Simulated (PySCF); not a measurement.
# NiBr₄: ligand-field states, part 2 of 3

PySCF 2.14.0. Atoms count from 0. The steps go on from the part before.

## Step 5: Ligand-field states: state-averaged CASSCF (angle to the S4 axis at 60°)

What the job is given:

```
{"job": {"kind": "lf", "basis": {"metal": "x2c-TZVPall", "ligand": "x2c-SVPall"}, "nevpt": true, "reuse": true}, "charge": 0, "metal": "Ni", "open_shell": "d6"}
Ni     0.000000     0.000000     0.000000
Br     1.359467     1.359467     1.110000
Br    -1.359467    -1.359467     1.110000
Br    -1.359467     1.359467    -1.110000
Br     1.359467    -1.359467    -1.110000
```

With the program's defaults for keys left out, this is: state-averaged CASSCF of the metal d shell, SC-NEVPT2 on the averaged canonical orbitals, state-interaction spin-orbit coupling.

What it wrote:

```text
basis functions 176, electrons 168, active (6e, 5o)
start from the orbitals of the previous structure
stage 1: DIIS on the effective Fock matrix, level shift 0.30
cycle   1  E = -11929.9491159987  dE = -1.193e+04  max|g| = 4.883e+00
cycle   2  E = -11933.8185468786  dE = -3.869e+00  max|g| = 4.932e-01
cycle   3  E = -11934.3044344855  dE = -4.859e-01  max|g| = 3.083e-01
cycle   4  E = -11934.1656403047  dE =  1.388e-01  max|g| = 3.225e-01
cycle   5  E = -11934.2211797121  dE = -5.554e-02  max|g| = 1.706e-01
cycle   6  E = -11933.9000949156  dE =  3.211e-01  max|g| = 5.622e-01
cycle   7  E = -11933.2243476279  dE =  6.757e-01  max|g| = 8.188e-01
cycle   8  E = -11932.3727400948  dE =  8.516e-01  max|g| = 1.243e+00
cycle   9  E = -11932.2006772787  dE =  1.721e-01  max|g| = 1.270e+00
cycle  10  E = -11932.0438829215  dE =  1.568e-01  max|g| = 1.288e+00
...
cycle  32  E = -11934.8168790033  dE = -1.161e-05  max|g| = 1.211e-03
cycle  33  E = -11934.8168863169  dE = -7.314e-06  max|g| = 1.059e-03
cycle  34  E = -11934.8168888200  dE = -2.503e-06  max|g| = 4.882e-04
cycle  35  E = -11934.8168895732  dE = -7.532e-07  max|g| = 1.651e-04
cycle  36  E = -11934.8168897154  dE = -1.422e-07  max|g| = 1.350e-04
cycle  37  E = -11934.8168897796  dE = -6.419e-08  max|g| = 8.759e-05
cycle  38  E = -11934.8168897985  dE = -1.891e-08  max|g| = 5.182e-05
cycle  39  E = -11934.8168898002  dE = -1.675e-09  max|g| = 3.634e-05
cycle  40  E = -11934.8168898027  dE = -2.536e-09  max|g| = 3.865e-05
cycle  41  E = -11934.8168898027  dE = -2.547e-11  max|g| = 3.897e-05
cycle  42  E = -11934.8168898036  dE = -8.677e-10  max|g| = 3.929e-06
converged average energy = -11934.8168898036

 mult deg   label        CASSCF/cm-1   NEVPT2/cm-1
   1   1   1A1                 0.0           0.0
   3   1   3A2            -73240.4     1084107.0
   3   2   3E             -70049.9     1087542.1
   1   1   1B2            -72567.4     1088340.9
   1   2   1E             -31437.9     1092431.4
   3   2   3E             -41318.3     1096008.7
   5   1   5B1            -91413.3     1096220.5
   1   1   1A1            -73519.1     1096367.9
   5   1   5A1            -92917.2     1097738.6
   3   1   3B2            -44929.3     1098063.2
   3   2   3E             -85949.3     1098723.5
   3   1   3A2            -77714.4     1098899.2
   1   1   1A1            -54309.2     1099498.8
   1   1   1B1            -70381.8     1100312.7
   1   1   1B2            -61625.5     1100957.8
   1   1   1A1            -66100.7     1101050.8
   1   1   1B2            -34815.8     1101384.8
   3   1   3A2            -82194.4     1101636.6
   1   1   1B1            -74355.1     1103334.7
   3   1   3B2            -82260.3     1103587.7
   1   1   1A2            -46670.3     1103628.1
   1   2   1E             -41790.2     1103796.8
   1   2   1E             -80317.4     1104055.4
   3   1   3A1            -77371.4     1104576.8
   3   2   3E             -44595.8     1104991.4
   1   1   1B1            -75691.5     1105572.3
   3   2   3E             -82407.3     1105754.9
   3   1   3B1            -80204.2     1106089.1
   3   1   3A1            -81246.8     1106487.5
   1   2   1E             -61816.3     1106488.0
   1   1   1B2            -78082.6     1107829.1
   1   2   1E             -75852.2     1107887.4
   3   1   3B1            -73160.0     1108152.7
   3   1   3B1            -78073.5     1108280.7
   1   1   1B1            -66851.1     1108806.8
   1   1   1A2            -75506.1     1108935.5
   3   1   3B1            -83900.2     1110621.5
   1   2   1E             -71197.6     1111082.7
   5   2   5E             -90382.3     1111790.6
   1   1   1A1            -71395.4     1112048.8
   3   1   3A1            -76624.0     1112488.0
   3   2   3E             -77886.8     1112952.4
   3   1   3A1            -71925.4     1114091.7
   1   2   1E             -65619.0     1114095.7
   3   2   3E             -63476.6     1114387.3
   1   2   1E             -56615.4     1114399.1
   1   1   1A1            -52079.2     1114640.0
   1   1   1A2            -66646.5     1115196.4
   1   1   1A1            -28401.6     1115344.9
   3   2   3E             -71531.3     1115364.6
   3   1   3B2            -70622.1     1115410.2
   5   1   5B2            -85266.5     1115416.0
   3   2   3E             -69552.8     1115528.8
   3   1   3B2            -74633.2     1115560.7
   1   1   1A1            -74513.7     1115740.7
   3   2   3E             -74173.9     1116256.0
   3   2   3E             -78319.6     1116299.9
   3   1   3A2            -52858.6     1116709.5
   3   1   3B1            -60152.5     1117556.6
   3   1   3A2            -69313.5     1118488.3

spin-orbit levels / cm-1
      0.00  x1  1A1 1.00
1084022.28  x1  3A2 0.99
1084074.27  x2  3A2 1.00
1087289.11  x1  3E 0.99
1087303.51  x1  3E 1.00
1087529.14  x2  3E 0.99
1087714.98  x1  3E 0.96 1B2 0.04
1087727.61  x1  3E 1.00
1088339.73  x1  1B2 0.96 3E 0.04
1092393.30  x2  1E 1.00
1095710.86  x1  3E 0.89 5B1 0.07 3B2 0.03
1095809.55  x1  3E 0.99
1095873.89  x2  3E 0.79 5B1 0.18
1095943.61  x1  3E 0.49 5B1 0.42 1A1 0.07
1095957.75  x1  3E 0.55 5B1 0.43
1096169.67  x1  5B1 0.92 3E 0.07
1096189.39  x2  5B1 0.80 3E 0.18
1096240.33  x1  5B1 0.54 3E 0.44
1096246.29  x1  5B1 0.54 3E 0.40 1A1 0.04
1096383.64  x1  1A1 0.88 3E 0.10
1097582.15  x1  5A1 0.90 3A2 0.08
1097608.85  x2  5A1 0.92 3A2 0.06
1097694.31  x1  5A1 0.97
1097697.15  x1  5A1 0.98
1098027.56  x2  3B2 0.93 3E 0.03
1098073.18  x1  3B2 0.91
1098365.42  x1  3E 0.78 3A2 0.07 1A1 0.05
1098486.67  x1  3E 0.97
1098679.69  x2  3E 0.86 3A2 0.06 3B2 0.03
1098885.62  x1  3E 0.95 1B2 0.03
```

It took 31 s on 1 thread of Arm Neoverse V2, shared host; peak memory 0.53 GiB.

Warnings kept with the result: an active orbital is not mainly the metal shell.

An active orbital is only 42 % metal, under the run's own bar for a metal shell, so levels, ζ, ground spin and magnetism of this run may not be those of the metal's shell and are not read here.

## Step 6: Ligand-field states: state-averaged CASSCF (angle to the S4 axis at 65°)

What the job is given:

```
{"job": {"kind": "lf", "basis": {"metal": "x2c-TZVPall", "ligand": "x2c-SVPall"}, "nevpt": true, "reuse": true}, "charge": 0, "metal": "Ni", "open_shell": "d6"}
Ni     0.000000     0.000000     0.000000
Br     1.422701     1.422701     0.938213
Br    -1.422701    -1.422701     0.938213
Br    -1.422701     1.422701    -0.938213
Br     1.422701    -1.422701    -0.938213
```

Method: state-averaged CASSCF of the metal d shell, SC-NEVPT2 on the averaged canonical orbitals, state-interaction spin-orbit coupling.

What it wrote:

```text
basis functions 176, electrons 168, active (6e, 5o)
start from the orbitals of the previous structure
stage 1: DIIS on the effective Fock matrix, level shift 0.30
cycle   1  E = -11932.7860721431  dE = -1.193e+04  max|g| = 2.113e+00
cycle   2  E = -11934.1771531851  dE = -1.391e+00  max|g| = 4.124e-01
cycle   3  E = -11934.5444509747  dE = -3.673e-01  max|g| = 1.422e-01
cycle   4  E = -11934.1997096521  dE =  3.447e-01  max|g| = 2.002e-01
cycle   5  E = -11934.3010771784  dE = -1.014e-01  max|g| = 1.824e-01
cycle   6  E = -11934.2501004375  dE =  5.098e-02  max|g| = 4.887e-01
cycle   7  E = -11933.9237977519  dE =  3.263e-01  max|g| = 8.672e-01
cycle   8  E = -11933.6316235223  dE =  2.922e-01  max|g| = 1.090e+00
cycle   9  E = -11933.5742713794  dE =  5.735e-02  max|g| = 1.151e+00
cycle  10  E = -11933.4771407692  dE =  9.713e-02  max|g| = 1.199e+00
...
cycle  31  E = -11934.8035008694  dE = -6.225e-05  max|g| = 3.654e-03
cycle  32  E = -11934.8035395273  dE = -3.866e-05  max|g| = 2.147e-03
cycle  33  E = -11934.8035501003  dE = -1.057e-05  max|g| = 9.578e-04
cycle  34  E = -11934.8035535992  dE = -3.499e-06  max|g| = 6.788e-04
cycle  35  E = -11934.8035548351  dE = -1.236e-06  max|g| = 4.168e-04
cycle  36  E = -11934.8035554095  dE = -5.744e-07  max|g| = 2.656e-04
cycle  37  E = -11934.8035555615  dE = -1.520e-07  max|g| = 2.299e-04
cycle  38  E = -11934.8035555705  dE = -9.057e-09  max|g| = 2.318e-04
cycle  39  E = -11934.8035556230  dE = -5.250e-08  max|g| = 5.681e-05
cycle  40  E = -11934.8035556293  dE = -6.230e-09  max|g| = 5.052e-05
cycle  41  E = -11934.8035556313  dE = -2.072e-09  max|g| = 9.635e-06
converged average energy = -11934.8035556313

 mult deg   label        CASSCF/cm-1   NEVPT2/cm-1
   3   2   3E                  0.0           0.0
   3   1   3A2             -6795.8        1357.5
   1   2   1E              37089.1        1692.4
   1   1   1B2             -6833.3        7822.1
   3   2   3E              27588.9        8789.9
   3   1   3B2             21135.6        8841.4
   1   1   1A2             19972.4       10739.0
   1   1   1B1             -5964.7       14496.4
   1   1   1A1             -7762.2       16798.7
   1   1   1B2             31027.2       16868.3
   3   1   3A2            -11845.2       19016.8
   1   1   1B2              4198.4       19236.1
   3   2   3E             -24747.8       19619.4
   5   1   5B1            -25432.2       19629.7
   1   1   1B1              -773.1       19928.1
   5   1   5A1            -27185.8       20710.3
   3   2   3E              23930.5       21218.3
   1   2   1E              27270.6       23090.8
   3   1   3A2            -16498.2       24535.8
   1   2   1E             -19305.9       24617.9
   3   1   3B2            -16683.3       26007.9
   1   1   1B1             -9946.2       26064.5
   1   1   1A1               -88.2       27219.6
   3   2   3E             -20041.4       27336.0
   3   1   3A2             14264.7       27689.0
   1   2   1E               8636.5       27734.8
   3   1   3A1            -11772.8       27822.3
   3   1   3B1            -14794.9       28517.6
   1   1   1A1             16562.1       29213.7
   3   1   3A1            -15519.3       29340.8
   1   2   1E             -13398.0       29921.1
   1   1   1B2            -12568.2       30135.5
   3   1   3B1            -23124.6       30887.7
   3   1   3B1             -7393.9       30929.7
   1   1   1A1             23471.1       30999.5
   1   1   1A1             -5955.2       31091.9
   3   1   3B1            -12368.0       31113.0
   1   1   1A2             -9886.5       31704.8
   3   1   3A1            -10348.2       33737.6
   3   2   3E              11421.5       34393.9
   5   2   5E             -26806.2       34477.7
   1   2   1E              25466.7       34500.7
   1   2   1E               5220.7       34675.3
   1   1   1A1             40036.8       35403.2
   1   2   1E              11278.9       35883.6
   3   1   3B2             -8548.1       36131.6
   1   1   1B1            -11422.3       36376.2
   3   2   3E              -3307.5       36978.4
   1   1   1A2             -1358.2       37608.6
   3   2   3E             -12377.8       39128.8
   3   2   3E               5151.3       39155.4
   3   2   3E             -14631.8       39912.1
   1   1   1A1             12146.5       40225.7
   3   1   3A1             -5356.6       40900.0
   1   2   1E              -3293.6       40929.4
   1   1   1A1            -12840.0       41079.9
   3   1   3B1              5455.4       42078.9
   5   1   5B2            -17437.9       42197.3
   3   1   3B2             -4284.5       42875.0
   1   2   1E              -9058.9       43293.7

spin-orbit levels / cm-1
      0.00  x1  3E 0.95 3A2 0.05
    104.95  x1  3E 1.00
    254.26  x2  3E 0.97
    481.91  x1  3E 1.00
    483.39  x1  3E 1.00
   1690.89  x2  3A2 0.97
   1699.16  x1  3A2 0.95 3E 0.05
   1973.37  x2  1E 1.00
   8104.08  x1  1B2 0.99
   8595.15  x1  3E 0.69 3B2 0.31
   8839.55  x1  3E 0.99
   8851.22  x2  3E 0.54 3B2 0.46
   9162.86  x1  3E 0.92 1A2 0.07
   9310.77  x1  3E 1.00
   9347.99  x2  3B2 0.54 3E 0.46
   9358.25  x1  3B2 0.68 3E 0.31
  11176.59  x1  1A2 0.92 3E 0.07
  14771.78  x1  1B1 1.00
  17091.24  x1  1B2 0.98
  17101.16  x1  1A1 0.99
  19001.26  x1  3A2 0.60 3E 0.28 5B1 0.07
  19141.17  x2  3A2 0.88 3E 0.06 5A1 0.05
  19278.25  x1  3E 0.68 5B1 0.31
  19315.55  x1  1B2 0.82 3E 0.18
  19417.83  x1  3E 0.39 3A2 0.32 5B1 0.26
  19625.07  x2  5B1 0.48 3E 0.45 3A2 0.06
  19792.07  x1  5B1 0.83 3E 0.17
  20142.38  x2  5B1 0.50 3E 0.47
  20157.36  x1  1B1 0.79 3E 0.14 5B1 0.04
  20177.06  x1  5B1 0.68 3E 0.31
```

Wall time 30 s (1 thread of Arm Neoverse V2, shared host); peak memory 0.54 GiB.

Warnings kept with the result: an active orbital is not mainly the metal shell.

An active orbital is only 40 % metal, under the run's own bar for a metal shell, so levels, ζ, ground spin and magnetism of this run may not be those of the metal's shell and are not read here.

## Step 7: Ligand-field states: state-averaged CASSCF (angle to the S4 axis at 72°)

What the job is given:

```
{"job": {"kind": "lf", "basis": {"metal": "x2c-TZVPall", "ligand": "x2c-SVPall"}, "nevpt": true, "reuse": true}, "charge": 0, "metal": "Ni", "open_shell": "d6"}
Ni     0.000000     0.000000     0.000000
Br     1.492947     1.492947     0.686018
Br    -1.492947    -1.492947     0.686018
Br    -1.492947     1.492947    -0.686018
Br     1.492947    -1.492947    -0.686018
```

Method: state-averaged CASSCF of the metal d shell, SC-NEVPT2 on the averaged canonical orbitals, state-interaction spin-orbit coupling.

What it wrote:

```text
basis functions 176, electrons 168, active (6e, 5o)
start from the orbitals of the previous structure
stage 1: DIIS on the effective Fock matrix, level shift 0.30
cycle   1  E = -11931.4298391581  dE = -1.193e+04  max|g| = 2.213e+00
cycle   2  E = -11934.0238368101  dE = -2.594e+00  max|g| = 4.403e-01
cycle   3  E = -11934.2414747254  dE = -2.176e-01  max|g| = 1.663e-01
cycle   4  E = -11934.5234552241  dE = -2.820e-01  max|g| = 1.930e-01
cycle   5  E = -11934.5991123106  dE = -7.566e-02  max|g| = 1.596e-01
cycle   6  E = -11934.4221120131  dE =  1.770e-01  max|g| = 4.603e-01
cycle   7  E = -11934.0285994367  dE =  3.935e-01  max|g| = 8.249e-01
cycle   8  E = -11933.8037935839  dE =  2.248e-01  max|g| = 9.730e-01
cycle   9  E = -11933.7863579382  dE =  1.744e-02  max|g| = 9.729e-01
cycle  10  E = -11933.7979635082  dE = -1.161e-02  max|g| = 9.611e-01
...
cycle  53  E = -11934.7727156277  dE = -1.403e-04  max|g| = 1.869e-03
cycle  54  E = -11934.7727524460  dE = -3.682e-05  max|g| = 1.253e-03
cycle  55  E = -11934.7727815521  dE = -2.911e-05  max|g| = 6.529e-04
cycle  56  E = -11934.7727900532  dE = -8.501e-06  max|g| = 5.356e-04
cycle  57  E = -11934.7727951935  dE = -5.140e-06  max|g| = 3.636e-04
cycle  58  E = -11934.7727972371  dE = -2.044e-06  max|g| = 2.098e-04
cycle  59  E = -11934.7727981433  dE = -9.062e-07  max|g| = 1.206e-04
cycle  60  E = -11934.7727983664  dE = -2.231e-07  max|g| = 7.216e-05
cycle  61  E = -11934.7727984041  dE = -3.773e-08  max|g| = 2.647e-05
cycle  62  E = -11934.7727984093  dE = -5.222e-09  max|g| = 1.068e-05
cycle  63  E = -11934.7727984111  dE = -1.708e-09  max|g| = 9.082e-06
converged average energy = -11934.7727984111

 mult deg   label        CASSCF/cm-1   NEVPT2/cm-1
   3   1   3F                  0.0           0.0
   1   1   1G               4208.3      198708.9
   1   1   1G              17829.4      365816.1
   1   1   1G              39511.2      383505.9
   3   1   3F              30886.1      392082.0
   1   1   1A1             81153.9      406538.5
   3   1   3F              10170.9      441168.8
   1   1   1G               3554.3      444049.3
   3   1   3F             -16178.9      500221.9
   1   1   1G             -14229.7      503270.2
   1   1   1G             -35256.8      504680.9
   1   1   1G             -17967.8      519885.9
   3   1   3F             -10671.4      526909.6
   3   1   3F             -26841.4      528647.2
   1   1   1I             -45581.4      532840.7
   3   1   3H             -51508.8      533853.5
   1   1   1G              -2384.0      534069.3
   3   1   3F             -15292.5      535342.9
   1   1   1D             -32319.6      537347.4
   1   1   1F             -33254.5      537953.7
   5   1   5D             -64375.8      538539.2
   3   1   3H             -49381.9      538670.7
   1   1   1G             -10775.1      540589.5
   3   1   3G             -51875.0      543857.9
   3   1   3G             -42004.3      543903.8
   3   1   3P             -35145.7      544684.0
   1   1   1G             -30904.1      548668.3
   1   1   1G             -34112.0      548698.3
   3   1   3F             -47182.2      549102.2
   3   1   3F             -43459.4      550169.5
   1   1   1S              -7787.6      554435.9
   1   1   1G             -27125.4      554743.7
   3   1   3H             -54769.8      556263.8
   1   1   1B1            -40248.0      556870.9
   3   1   3P             -40789.2      557126.4
   1   1   1D             -36281.6      557301.1
   1   1   1I             -72946.5      557791.9
   1   1   1G             -25378.9      557792.0
   1   1   1G             -64607.4      559440.8
   3   1   3F             -70393.2      560169.8
   3   1   3H             -76991.6      562247.4
   1   1   1G             -62564.5      562998.7
   3   1   3H             -77240.3      566630.6
   5   1   5B1            -83159.9      567667.5
   5   1   5D             -75690.8      568072.2
   3   1   3F             -54615.5      569376.1
   1   1   1I             -88160.0      570844.0
   3   1   3H             -88453.0      570871.0
   1   1   1G             -73350.6      571373.3
   3   1   3H             -63011.6      571675.5
   1   1   1G             -59820.2      572516.9
   1   1   1I             -71728.4      573256.4
   1   1   1G             -38968.3      574852.5
   3   1   3G             -66908.5      574901.5
   3   1   3F             -76937.1      575292.4
   3   1   3F             -64274.2      575439.3
   3   1   3F             -50547.5      575732.4
   3   1   3F             -43322.4      577081.0
   3   1   3G             -66214.9      577827.1
   1   1   1F             -55135.2      577889.6

spin-orbit levels / cm-1
      0.00  x1  3F 1.00
      0.58  x2  3F 1.00
 198709.40  x1  1G 1.00
 365816.14  x1  1G 1.00
 383505.74  x1  1G 1.00
 392069.40  x1  3F 1.00
 392081.69  x2  3F 1.00
 406547.12  x1  1A1 1.00
 441167.10  x1  3F 1.00
 441168.15  x1  3F 1.00
 441168.33  x1  3F 1.00
 444051.92  x1  1G 1.00
 500216.04  x1  3F 1.00
 500216.09  x1  3F 1.00
 500216.23  x1  3F 1.00
 503264.37  x1  1G 1.00
 504679.03  x1  1G 1.00
 519884.81  x1  1G 1.00
 526904.04  x1  3F 1.00
 526904.78  x1  3F 1.00
 526905.80  x1  3F 1.00
 528634.81  x1  3F 1.00
 528645.42  x1  3F 1.00
 528645.60  x1  3F 1.00
 532836.58  x1  1I 1.00
 533846.28  x1  3H 1.00
 533847.24  x1  3H 1.00
 533852.98  x1  3H 1.00
 534060.37  x1  1G 1.00
 535338.37  x1  3F 1.00
```

Run time: 42 s. Hardware: 1 thread of Arm Neoverse V2, shared host; peak memory 0.53 GiB.

Warnings kept with the result: an active orbital is not mainly the metal shell.

An active orbital is only 24 % metal, under the run's own bar for a metal shell, so levels, ζ, ground spin and magnetism of this run may not be those of the metal's shell and are not read here.

(Part 2 of 3 ends here.)
